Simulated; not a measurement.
# 96-atom supercell of antifluorite Na2S with displaced atoms, uniaxial strain -1.9 %

How much do forces and the gap depend on the functional when the atoms are displaced? Levels: PBEsol and HSE06.

Method: density functional theory in the unnamed code, PAW datasets, plane waves.

## (1) The starting cell

96 atoms (64 Na, 32 S); a = 13.000 Å, b = 13.000 Å, c = 12.753 Å, α = 90.00°, β = 90.00°, γ = 90.00°. All atoms were shaken off their sites by about 0.08 Å along each axis.

The runs, in order: (2) PBEsol single point at the Γ point alone, on 1 × NVIDIA GB300 Max-Q with 8 threads of Arm Neoverse-V2; (3) HSE06 single point at the Γ point alone, on 1 × NVIDIA GB300 Max-Q with 8 threads of Arm Neoverse-V2.

## (2) Single point with PBEsol

in.yaml

```yaml
crystal:
  lattice:
    - [13.000000, 0.000000, 0.000000]
    - [0.000000, 13.000000, 0.000000]
    - [0.000000, 0.000000, 12.753000]
  atoms:
    - { symbol: Na, position: [0.369170, 0.120032, 0.130745] }
    - { symbol: Na, position: [0.378042, 0.132502, 0.616869] }
    - { symbol: Na, position: [0.374762, 0.629988, 0.115611] }
    - { symbol: Na, position: [0.384536, 0.621513, 0.636060] }
    - { symbol: Na, position: [0.868336, 0.129029, 0.125340] }
    - { symbol: Na, position: [0.877250, 0.125728, 0.630708] }
    - { symbol: Na, position: [0.870092, 0.617663, 0.129057] }
    - { symbol: Na, position: [0.878139, 0.626726, 0.631131] }
    - { symbol: Na, position: [0.126373, 0.376810, 0.119330] }
    - { symbol: Na, position: [0.132782, 0.365139, 0.614572] }
    - { symbol: Na, position: [0.123258, 0.874661, 0.113198] }
    - { symbol: Na, position: [0.136428, 0.862730, 0.633340] }
    - { symbol: Na, position: [0.629014, 0.367505, 0.117608] }
    - { symbol: Na, position: [0.622676, 0.382015, 0.633035] }
    - { symbol: Na, position: [0.616859, 0.875076, 0.123051] }
    - { symbol: Na, position: [0.609325, 0.870243, 0.614798] }
    - { symbol: Na, position: [0.126055, 0.135027, 0.376470] }
    - { symbol: Na, position: [0.127470, 0.112183, 0.874934] }
    - { symbol: Na, position: [0.127008, 0.622279, 0.369535] }
    - { symbol: Na, position: [0.128512, 0.623638, 0.870196] }
    - { symbol: Na, position: [0.619747, 0.122065, 0.375028] }
    - { symbol: Na, position: [0.628602, 0.114546, 0.870337] }
    - { symbol: Na, position: [0.626118, 0.622700, 0.390968] }
    - { symbol: Na, position: [0.623333, 0.625507, 0.873092] }
    - { symbol: Na, position: [0.122389, 0.136983, 0.124458] }
    - { symbol: Na, position: [0.119129, 0.125633, 0.627217] }
    - { symbol: Na, position: [0.128053, 0.622923, 0.121113] }
    - { symbol: Na, position: [0.135936, 0.625580, 0.625141] }
    - { symbol: Na, position: [0.617523, 0.123786, 0.119420] }
    - { symbol: Na, position: [0.625416, 0.132144, 0.629931] }
    - { symbol: Na, position: [0.630997, 0.627960, 0.133433] }
    - { symbol: Na, position: [0.624851, 0.627021, 0.634780] }
    - { symbol: Na, position: [0.370774, 0.380666, 0.362850] }
    - { symbol: Na, position: [0.374554, 0.391276, 0.876999] }
    - { symbol: Na, position: [0.378902, 0.881960, 0.364144] }
    - { symbol: Na, position: [0.375776, 0.868178, 0.877554] }
    - { symbol: Na, position: [0.879019, 0.368382, 0.371081] }
    - { symbol: Na, position: [0.884385, 0.370963, 0.866308] }
    - { symbol: Na, position: [0.875678, 0.880425, 0.372743] }
    - { symbol: Na, position: [0.867388, 0.876040, 0.871552] }
    - { symbol: Na, position: [0.373553, 0.375102, 0.126309] }
    - { symbol: Na, position: [0.374701, 0.379179, 0.625571] }
    - { symbol: Na, position: [0.377624, 0.874295, 0.137802] }
    - { symbol: Na, position: [0.366199, 0.879447, 0.631902] }
    - { symbol: Na, position: [0.882061, 0.378432, 0.127530] }
    - { symbol: Na, position: [0.873671, 0.375341, 0.633299] }
    - { symbol: Na, position: [0.878147, 0.861533, 0.124165] }
    - { symbol: Na, position: [0.888323, 0.867886, 0.624533] }
    - { symbol: Na, position: [0.373582, 0.125878, 0.373955] }
    - { symbol: Na, position: [0.366370, 0.120916, 0.872033] }
    - { symbol: Na, position: [0.374769, 0.617818, 0.369315] }
    - { symbol: Na, position: [0.383185, 0.623829, 0.877165] }
    - { symbol: Na, position: [0.870176, 0.127645, 0.370786] }
    - { symbol: Na, position: [0.875627, 0.122112, 0.879683] }
    - { symbol: Na, position: [0.881041, 0.640337, 0.376959] }
    - { symbol: Na, position: [0.877333, 0.617053, 0.872904] }
    - { symbol: Na, position: [0.137297, 0.373745, 0.377045] }
    - { symbol: Na, position: [0.127375, 0.370975, 0.882804] }
    - { symbol: Na, position: [0.124125, 0.873123, 0.382671] }
    - { symbol: Na, position: [0.114880, 0.870099, 0.869184] }
    - { symbol: Na, position: [0.622481, 0.371061, 0.370576] }
    - { symbol: Na, position: [0.625336, 0.375394, 0.890703] }
    - { symbol: Na, position: [0.620334, 0.874223, 0.378977] }
    - { symbol: Na, position: [0.619708, 0.871150, 0.866962] }
    - { symbol: S, position: [0.999510, 0.002235, 0.003506] }
    - { symbol: S, position: [0.996652, 0.993835, 0.504546] }
    - { symbol: S, position: [0.997670, 0.511373, 0.003166] }
    - { symbol: S, position: [0.001252, 0.504185, 0.499071] }
    - { symbol: S, position: [0.510736, 0.008848, 0.000044] }
    - { symbol: S, position: [0.485220, 0.980312, 0.494982] }
    - { symbol: S, position: [0.497054, 0.497029, 0.004413] }
    - { symbol: S, position: [0.503902, 0.499010, 0.494989] }
    - { symbol: S, position: [0.251136, 0.240863, 0.988090] }
    - { symbol: S, position: [0.245816, 0.253851, 0.507859] }
    - { symbol: S, position: [0.252139, 0.750296, 0.003649] }
    - { symbol: S, position: [0.257408, 0.750277, 0.506930] }
    - { symbol: S, position: [0.756390, 0.258126, 0.000263] }
    - { symbol: S, position: [0.752573, 0.248537, 0.493894] }
    - { symbol: S, position: [0.757553, 0.749564, 0.000973] }
    - { symbol: S, position: [0.740755, 0.752320, 0.492293] }
    - { symbol: S, position: [0.254627, 0.010787, 0.247061] }
    - { symbol: S, position: [0.253908, 0.998306, 0.744929] }
    - { symbol: S, position: [0.261838, 0.487249, 0.257597] }
    - { symbol: S, position: [0.253006, 0.498813, 0.752622] }
    - { symbol: S, position: [0.752331, 0.997797, 0.246493] }
    - { symbol: S, position: [0.749582, 0.992407, 0.752087] }
    - { symbol: S, position: [0.755469, 0.491336, 0.246121] }
    - { symbol: S, position: [0.751019, 0.503481, 0.752332] }
    - { symbol: S, position: [0.998344, 0.264529, 0.257973] }
    - { symbol: S, position: [0.003708, 0.242697, 0.751446] }
    - { symbol: S, position: [0.998661, 0.739245, 0.242017] }
    - { symbol: S, position: [0.010040, 0.739614, 0.748035] }
    - { symbol: S, position: [0.501701, 0.260804, 0.255442] }
    - { symbol: S, position: [0.503945, 0.253930, 0.753390] }
    - { symbol: S, position: [0.496827, 0.752690, 0.253787] }
    - { symbol: S, position: [0.491617, 0.752274, 0.748507] }
kpoints:
  mp_grid: { grid: [1, 1, 1] }
hamiltonian:
  xc: pbesol
scf:
  occupations: { method: fermi_dirac, width: 0.01 }
output:
  forces: true
  eigenvalues: true
  stress: true
  populations: true
  eigenstates: { kpoints: [[0, 0, 0]], e_range: [-6.0, 6.0], localisation: true }
```

Launch:

```console
> dft run in.yaml --threads 8 --pin off --max-ram 118750MiB --runs-dir r --events-out ev --progress --plain --backend cuda --devices 0,
```

Only the run's report was kept, not its log:

| item | value |
| --- | --- |
| plane waves | 42155 |
| k points | 1 |
| bands | 480 |
| electrons | 768 |
| SCF iterations | 8 |
| free energy (eV) | -122871.6372 |
| E at zero smearing (eV) | -122871.6372 |
| Fermi energy (eV) | 3.517 |
| largest force (eV/Å) | 1.899 on atom 83 |
| pressure (GPa) | 1.14 |

It took 4.4 s on 1 × NVIDIA GB300 Max-Q with 8 threads of Arm Neoverse-V2, shared host; peak host memory 2.4 GiB.

Top filled level 2.381 eV, lowest empty level 4.653 eV: 2.27 eV apart at the Γ point alone.

Frontier states and how far they spread:

| level (eV) | spin | filling | atoms sharing it | main element | its share | largest atom |
| --- | --- | --- | --- | --- | --- | --- |
| -0.19 | both | 2.00 | 8.4 | S | 0.83 | S68 (0.32) |
| -0.17 | both | 2.00 | 18.4 | S | 0.83 | S76 (0.12) |
| -0.14 | both | 2.00 | 15.9 | S | 0.84 | S85 (0.14) |
| -0.13 | both | 2.00 | 10.2 | S | 0.83 | S87 (0.25) |
| -0.10 | both | 2.00 | 11.5 | S | 0.84 | S87 (0.25) |
| -0.07 | both | 2.00 | 12.5 | S | 0.84 | S87 (0.21) |
| 0.00 | both | 2.00 | 6.6 | S | 0.84 | S87 (0.28) |
| 2.27 | both | 0.00 | 90.2 | Na | 0.78 | – |

Forces on the displaced atoms, rms: Na 0.47, S 0.76 eV/Å; the largest is 1.90 eV/Å.

## (3) Single point with HSE06

Changes to in.yaml since step 2:

```diff
@@ -105,3 +105,3 @@
 hamiltonian:
-  xc: pbesol
+  xc: hse06
 scf:
@@ -111,3 +111,2 @@
   eigenvalues: true
-  stress: true
   populations: true
```

Launch:

```console
> dft run in.yaml --threads 8 --pin off --max-ram 118750MiB --runs-dir r --events-out ev --progress --plain --backend cuda --devices 0,
```

Log:

```text
Pseudopotentials: kind: paw
Functional definition: HSE06
  parameter a = 0.25
  parameter omega = 0.11/bohr
  exchange = pbe_x - a*pbe_x_sr(omega) + a*exact_x_sr(omega)
  correlation = pbe_c
Crystal: 96 atoms, lattice volume = 2155.257 Å³
Basis set: ecut = 420 eV, 42155 PW (Γ), exchange–correlation on 180×180×180 points (8 copies of the dense FFT grid, shifted against one another)
Bands: 480, of which v1, the nominal top of the filled ones, is band 384 counted from 1 (383 counted from 0)
Symmetry: 1 space group operations
Space group: P1 (ITA 1), of the structure as read, at distance tolerance 1.3e-4 Å
k-points: 1
Non-local potential: Na, projectors of the file, l = 0: 3, l = 1: 2, l = 2: 1
Non-local potential: S, projectors of the file, l = 0: 2, l = 1: 2, l = 2: 2
PAW form: soft (Blöchl's): semilocal exchange-correlation on the pseudo side does not see the compensation charge
PAW frozen core: Na, regenerated for the run's functional, and the local potential with it (the file was generated under x = pbe(κ = 0.804, μ = 0.2195149727645171), c = pbe(β = 0.06672455060314922))
PAW frozen core: S, regenerated for the run's functional, and the local potential with it (the file was generated under x = pbe(κ = 0.804, μ = 0.2195149727645171), c = pbe(β = 0.06672455060314922))
PAW one-centre angular grid: Na, 110 points (default); XC on 96 Gauss nodes
PAW one-centre angular grid: S, 110 points (default); XC on 64 Gauss nodes
Initial density: superposition of atomic densities (neutral atoms: chi_scale 0, normalization atom), corrected by the library's trained network
Initial wavefunctions: pseudopotential atomic-orbital guess
Functional: x = pbe(κ = 0.804, μ = 0.2195149727645171), c = pbe(β = 0.06672455060314922), warm-up for x = pbe(κ = 0.804, μ = 0.2195149727645171) + 0.25 (exact − pbe) at short range (hse, ω = 0.20786987370883472 Å⁻¹), c = pbe(β = 0.06672455060314922); HSE06 as pw.x's `hse` composes it (authors' and Libxc's form: `xc: wpbeh`)
SCF iter   1: F=—  HF=-124096.508976 eV  |F-HF|=—  |Δ(HF+E_count)|=         —  Δρ=8.96e-4  dr2=4.70e-2  ethr=1.77e-3  ⟨swp⟩=14.0  Hψ=2284  notcnv=0
preconditioner: auto → none  [insulator: Δε(μ)=2.343 eV  Ē_g=9.151 eV  σ=0.010 eV  W_gap=1.00  n_scr=460 (ndim 8)  ℏωp=12.8 eV  f_vac=0.112  D(μ)=0.00/eV (n_scr^D=0)]
SCF iter   2: F=—  HF=-124096.524296 eV  |F-HF|=—  |Δ(HF+E_count)|=   1.53e-2  Δρ=3.15e-4  dr2=5.33e-3  ethr=6.12e-6  ⟨swp⟩=8.0  Hψ=1778  notcnv=0  defer=38
SCF iter   3: F=—  HF=-124096.523747 eV  |F-HF|=—  |Δ(HF+E_count)|=   5.49e-4  Δρ=1.15e-4  dr2=7.27e-4  ethr=6.94e-7  ⟨swp⟩=5.0  Hψ=1269  notcnv=0  defer=43
[... 1 line left out ...]
SCF 1 stopped early in 4 iterations: F = -124096.523926 eV  dr2 = 8.21e-5
Initial density: handed on by an earlier stage of this run
Initial wavefunctions: those handed on with the density
Functional: x = pbe(κ = 0.804, μ = 0.2195149727645171) + 0.25 (exact − pbe) at short range (hse, ω = 0.20786987370883472 Å⁻¹), c = pbe(β = 0.06672455060314922); HSE06 as pw.x's `hse` composes it (authors' and Libxc's form: `xc: wpbeh`)
[... 1 line left out ...]
Frozen-core exchange: fock
[... 9 lines left out ...]
SCF 2 stopped early in 7 iterations: F = -124128.749976 eV  dr2 = 9.72e-6
  Residual-converged pass: ⟨swp⟩=3.0  Hψ=980  notcnv=0  max |occ|·‖R‖ = 6.0e-6 eV (tolerance 6.7e-6 eV)  dr2=9.68e-6  dr2_onsite=1.75e-8  max |Δocc| = 0.0e0
[... from here the SCF cycle lines were not kept, up to the last twenty ...]
hybrid outer 1: dexx = +1.115e-1 eV, tail = 1.74e-4 eV
[... 2 lines left out ...]
SCF iter   2: F=—  HF=-124128.747143 eV  |F-HF|=—  |Δ(HF+E_count)|=   1.22e-5  Δρ=4.45e-6  dr2=5.86e-7  ethr=2.58e-9  ⟨swp⟩=3.0  Hψ=1129  notcnv=0
SCF iter   3: F=—  HF=-124128.747145 eV  |F-HF|=—  |Δ(HF+E_count)|=   2.42e-6  Δρ=4.39e-6  dr2=3.01e-7  ethr=2.87e-11  ⟨swp⟩=10.0  Hψ=1770  notcnv=0
SCF iter   4: F=-124128.747145 eV  HF=-124128.747145 eV  |F-HF|=1.80e-9  |Δ(HF+E_count)|=   1.20e-7  Δρ=1.16e-6  dr2=1.13e-8  ethr=2.87e-11  ⟨swp⟩=3.0  Hψ=1218  notcnv=0
[... 48 lines left out ...]
  atom  20  Na     0.06943596    -0.10097934     0.23209047
  atom  21  Na     0.10103656    -0.04387689    -0.00897595
  atom  22  Na     0.01284995     0.43894643     0.06692491
  atom  23  Na     0.01959792    -0.12308386    -0.59208082
  atom  24  Na     0.13723671     0.01430346     0.29668214
  atom  25  Na    -0.07979089    -0.20575680     0.05149072
  atom  26  Na     0.23270023    -0.31917692    -0.10377733
  atom  27  Na    -0.01109813     0.01363918     0.13686935
  atom  28  Na    -0.11450829    -0.30656587    -0.20944652
  atom  29  Na     0.42083735     0.34370781     0.38339874
  atom  30  Na     0.11740729    -0.18927513    -0.18985368
  atom  31  Na    -0.08801218    -0.15149083    -0.00151093
  atom  32  Na     0.07296835     0.01310075    -0.33603847
  atom  33  Na     0.84756472    -0.71971612     1.05663921
  atom  34  Na     0.05828938    -0.68641782    -0.05553004
  atom  35  Na    -0.53132591    -0.45435634     0.21695748
  atom  36  Na    -0.12420756     0.34087639     0.13106392
  atom  37  Na    -0.33164256     0.66611531     0.49732700
  atom  38  Na    -0.18693643     0.13863144     0.37886538
  atom  39  Na    -0.11132013    -0.08413773    -0.03243981
  atom  40  Na     0.23702460    -0.18440843     0.21764306
  atom  41  Na     0.16993011    -0.24444088    -0.21197199
  atom  42  Na     0.14712193    -0.07603239    -0.06863116
  atom  43  Na    -0.15265666     0.14769749    -0.47388722
  atom  44  Na     0.25089430    -0.27942502    -0.36049690
  atom  45  Na    -0.12090076     0.02708856    -0.19260364
  atom  46  Na     0.11507566     0.00096983    -0.46190729
  atom  47  Na    -0.08339682     0.39789774     0.01180733
  atom  48  Na    -0.43661102     0.02393423     0.01476935
  atom  49  Na     0.06460001     0.15281021     0.13942001
  atom  50  Na     0.51766435     0.07580282    -0.08194998
  atom  51  Na     0.16890493     0.36504028     0.33507413
  atom  52  Na    -0.29184386     0.07572410    -0.00262131
  atom  53  Na     0.13221060    -0.14628993     0.10841222
  atom  54  Na    -0.03075672     0.05107126    -0.05049228
  atom  55  Na    -0.24258607    -0.56165501     0.07793476
  atom  56  Na    -0.02403483     0.32695269     0.18343452
  atom  57  Na    -0.48149907     0.20916317    -0.00436367
  atom  58  Na    -0.07932535     0.07103991    -0.37084490
  atom  59  Na     0.11058260     0.00538870    -0.15848123
  atom  60  Na     0.25693398     0.14331139     0.22474271
  atom  61  Na     0.36047435     0.28157596     0.22014034
  atom  62  Na     0.04453764    -0.04450510    -0.47704208
  atom  63  Na     0.15546781     0.02201184    -0.37669670
  atom  64  Na     0.17809786     0.05051470     0.24661570
  atom  65  S     -0.06106715    -0.15211557    -0.14012105
  atom  66  S      0.34317495     0.31279054    -0.21492340
  atom  67  S      0.49375119    -0.77133594    -0.31091477
  atom  68  S      0.08904761    -0.15011558     0.17552520
  atom  69  S     -0.88492502    -0.72012191    -0.18707794
  atom  70  S      0.56892852     1.43158673     0.32436089
  atom  71  S      0.25074928     0.40477416    -0.03804451
  atom  72  S     -0.27730258    -0.07828633     0.55287169
  atom  73  S     -0.10877523     0.54932584     0.68379130
  atom  74  S      0.69559426    -0.58347549    -0.65176787
  atom  75  S     -0.02109224     0.06737718    -0.27554813
  atom  76  S     -0.15921106    -0.24149846    -0.54713168
  atom  77  S      0.04606908    -0.50096619    -0.20227242
  atom  78  S     -0.23967792    -0.05208491     0.54458190
  atom  79  S     -0.63363992    -0.18725227    -0.27308210
  atom  80  S      0.64985657     0.04423997     0.68783984
  atom  81  S     -0.69376448    -0.49572626     0.26543912
  atom  82  S     -0.38005349     0.12289691     0.42163622
  atom  83  S     -1.16397285     1.12032841    -1.17852159
  atom  84  S     -0.08345780     0.06137077    -0.03596371
  atom  85  S     -0.27358901     0.09233817     0.04571095
  atom  86  S     -0.03046788     0.20932931    -0.43575093
  atom  87  S     -0.41476017     0.36905416     0.30219524
  atom  88  S     -0.09971114    -0.15269856     0.03903636
  atom  89  S      0.67629694    -0.90209831    -0.62941240
  atom  90  S     -0.10633823     0.30999623     0.08956403
  atom  91  S      0.49589329     0.59363096     0.31662259
  atom  92  S     -0.49014171     0.37445996     0.09894899
  atom  93  S     -0.29394557    -0.88769917    -0.45429382
  atom  94  S     -0.15334349    -0.08276043    -0.06019436
  atom  95  S      0.19914894    -0.35228137    -0.31263237
  atom  96  S      0.48866176    -0.16633243     0.33167978
  max |Σ_I F_I| component: 7.26e-4 eV/Å
--- Band table (eV) ---
[... 1 line left out ...]
--- Löwdin populations: 96 sites ---
  site symbol       q [e]
     0     Na      8.3457
     1     Na      8.3416
[... 94 atoms left out ...]
  spilling = 0.003709 (of n_electrons = 768.000000)
```

Wall time 54 s (1 × NVIDIA GB300 Max-Q with 8 threads of Arm Neoverse-V2, shared host); peak host memory 6.2 GiB.

Top filled level 1.749 eV, lowest empty level 5.125 eV: 3.38 eV apart at the Γ point alone.

Frontier states and how far they spread:

| level (eV) | spin | filling | atoms sharing it | main element | its share | largest atom |
| --- | --- | --- | --- | --- | --- | --- |
| -0.21 | both | 2.00 | 7.9 | S | 0.83 | S68 (0.33) |
| -0.19 | both | 2.00 | 17.5 | S | 0.84 | S76 (0.13) |
| -0.15 | both | 2.00 | 16.0 | S | 0.84 | S85 (0.13) |
| -0.15 | both | 2.00 | 10.1 | S | 0.83 | S87 (0.25) |
| -0.11 | both | 2.00 | 10.0 | S | 0.84 | S87 (0.28) |
| -0.08 | both | 2.00 | 12.1 | S | 0.84 | S87 (0.21) |
| 0.00 | both | 2.00 | 6.3 | S | 0.84 | S87 (0.30) |
| 3.38 | both | 0.00 | 89.7 | Na | 0.78 | – |

Root-mean-square force by element: Na 0.48, S 0.81 eV/Å; the largest is 2.00 eV/Å.

Against PBEsol, the force components have a slope of 1.054 and differ by 0.019 eV/Å rms.

## (4) Outcome

```
 level         time  top filled to lowest empty (eV)  pressure (GPa)  force change (eV/Å rms)
PBEsol  4.4 s (GPU)                             2.27            1.14                        0
 HSE06   54 s (GPU)                             3.38               -                    0.019
```

At the same k points, PBEsol gives a spacing 1.10 eV smaller than the 3.38 eV of HSE06. The price of HSE06 is about 12 times the time of PBEsol here. HSE06 forces are 5 % stiffer than those of PBEsol by the slope, and differ by 0.02 eV/Å rms. With one k point the spacing samples only the states that fold onto it, so it can exceed the gap over the zone.
